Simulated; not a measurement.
**Ge2H6 (digermane): SVWN5/6-31G(d) (spherical functions)**

Aim: the electronic atomisation energy of Ge2H6 (digermane) at SVWN5/6-31G* (spherical functions), from 3 runs. 

The results are computed with an electronic-structure code.

39 further runs of the same task are left out: 39 set aside as unsound or not needed.

## (1) The structure to begin with

The species is Ge2H6 (8 atoms), meant as a singlet with charge 0. SMILES: `[GeH3][GeH3]`. The coordinates come from a PBE0-D4/def2-TZVP relaxation.

Bond lengths: Ge1–Ge2 2.420 Å, Ge1–H3 1.537 Å, Ge1–H4 1.537 Å, Ge1–H5 1.537 Å, Ge2–H6 1.537 Å, Ge2–H7 1.537 Å, Ge2–H8 1.537 Å. Some angles: Ge1–Ge2–H6 110.3°, Ge1–Ge2–H7 110.3°, Ge1–Ge2–H8 110.3°, Ge2–Ge1–H3 110.3°, Ge2–Ge1–H4 110.3°, Ge2–Ge1–H5 110.3°, H6–Ge2–H7 108.6°, H6–Ge2–H8 108.6°, H7–Ge2–H8 108.6°, H3–Ge1–H4 108.6°.

## (2) A single-point energy at SVWN5/6-31G(d) (spherical functions)

File input.yaml:

```yaml
crystal:
  periodic: [false, false, false]
  atoms:
    - {symbol: Ge, position_ang: [-0.569150, 0.281910, -1.029950]}
    - {symbol: Ge, position_ang: [0.569150, -0.281910, 1.029950]}
    - {symbol: H, position_ang: [-0.360530, -0.825230, -2.075830]}
    - {symbol: H, position_ang: [-2.077470, 0.442320, -0.780090]}
    - {symbol: H, position_ang: [-0.023210, 1.601970, -1.597890]}
    - {symbol: H, position_ang: [0.367430, 0.829100, 2.073090]}
    - {symbol: H, position_ang: [2.076310, -0.450460, 0.778490]}
    - {symbol: H, position_ang: [0.017470, -1.597700, 1.602230]}
basis:
  gaussian:
    orbitals: 6-31G_st_-spherical.json
hamiltonian:
  xc: {name: SVWN5}
accuracy: high
output: {orbitals: {seedname: orbitals}}
```

The basis set 6-31G* is read from a file made from the Basis Set Exchange's data (not shown).

The run is started by

```sh
$ dft run input.yaml --threads 1 --pin off --max-ram 3480MiB --events-out events.jsonl --progress --plain --runs-dir runs
```

The program printed:

```text
Warning: RAYON_NUM_THREADS=1 ignored (pool sized by the plan → 1); use --threads N
Functional definition: SVWN5
  name "SVWN5"
  exchange = slater_x
  correlation = vwn5_c
1611 factors; integrals over basis functions are off by at most 8.5e-9 eV
mean field evaluation 1: about -112944.2888 eV, gradient 2.7e1 eV
mean field evaluation 2: about -112944.8296 eV, gradient 2.6e1 eV
mean field evaluation 4: about -112945.3527 eV, gradient 7.7e-1 eV
mean field evaluation 8: about -112945.3416 eV, gradient 3.8e-3 eV
mean field evaluation 16: about -112945.3416 eV, gradient 3.6e-7 eV
mean field -112945.34159466 eV, -4150.6647465015 hartree, gradient 2.3e-8 eV, S^2 0.000000; 0 other end points of the search recorded, 0 dependent functions left out
reference -112945.34159926 eV, -4150.6647466705 hartree; 35, 35 occupied and 41, 41 virtual orbitals, 1611 factors
Total energy: -112945.34159926 eV, -4150.6647466705 hartree
```

Run time: 2.3 s. Hardware: 1 thread of Intel Xeon 6975P-C (Granite Rapids), shared host; peak memory 0.2 GiB.

## (3) The Ge atom, same level

File job.yaml:

```yaml
crystal:
  periodic: [false, false, false]
  atoms:
    - symbol: Ge
      position_ang: [0.000000, 0.000000, 0.000000]
basis:
  gaussian:
    orbitals: 6-31G_st_-spherical.json
magnetization:
  spin_polarized: true
  initial_magnetization: 2
hamiltonian:
  xc: {name: SVWN5}
accuracy: high
```

The basis set 6-31G* is read from a file made from the Basis Set Exchange's data (not shown).

Run the same way, it converges to -2073.47631 Eh (log not shown).

## (4) The H atom, same level

File input.yaml:

```yaml
crystal:
  periodic: [false, false, false]
  atoms:
    - {symbol: H, position_ang: [0.000000, 0.000000, 0.000000]}
basis:
  gaussian:
    orbitals: "6-31G*"
hamiltonian:
  xc: {name: SVWN5}
accuracy: high
magnetization:
  spin_polarized: true
  initial_magnetization: 1
```

The run is started by

```sh
$ dft run input.yaml --threads 1 --pin off --max-ram 3480MiB --events-out events.jsonl --progress --plain --runs-dir runs
```

The program printed:

```text
Warning: RAYON_NUM_THREADS=1 ignored (pool sized by the plan → 1); use --threads N
[... 4 set-up lines as earlier in the session ...]
3 factors; integrals over basis functions are off by at most 5.4e-10 eV
mean field evaluation 1: about -12.9541 eV, gradient 1.9e-1 eV
mean field evaluation 2: about -12.9535 eV, gradient 2.0e-1 eV
mean field evaluation 4: about -12.9538 eV, gradient 3.5e-6 eV
mean field evaluation 8: about -12.9538 eV, gradient 1.0e-9 eV
mean field -12.95382884 eV, -0.4760444294 hartree, gradient 8.6e-9 eV, S^2 0.750000; 0 other end points of the search recorded, 0 dependent functions left out
reference -12.95383002 eV, -0.4760444729 hartree; 1, 0 occupied and 1, 2 virtual orbitals, 3 factors
Total energy: -12.95383002 eV, -0.4760444729 hartree
```

Run time: 0.06 s. Hardware: 1 thread of Intel Xeon 6975P-C (Granite Rapids), shared host.

## (5) Summary of results

Level: SVWN5/6-31G* (spherical functions).

```
                     quantity           value
       molecule: total energy  -4150.66475 Eh
        molecule: HOMO energy        -7.08 eV
        molecule: LUMO energy        -0.59 eV
      molecule: HOMO–LUMO gap         6.49 eV
        Ge atom: total energy  -2073.47631 Eh
                Ge atom: ⟨S²⟩           2.001
         H atom: total energy     -0.47604 Eh
                 H atom: ⟨S²⟩           0.750
electronic atomisation energy       23.289 eV
```

**Reading.** Taking the molecule apart into free atoms costs 23.29 eV (2247 kJ/mol), before zero-point energy and without spin-orbit coupling.
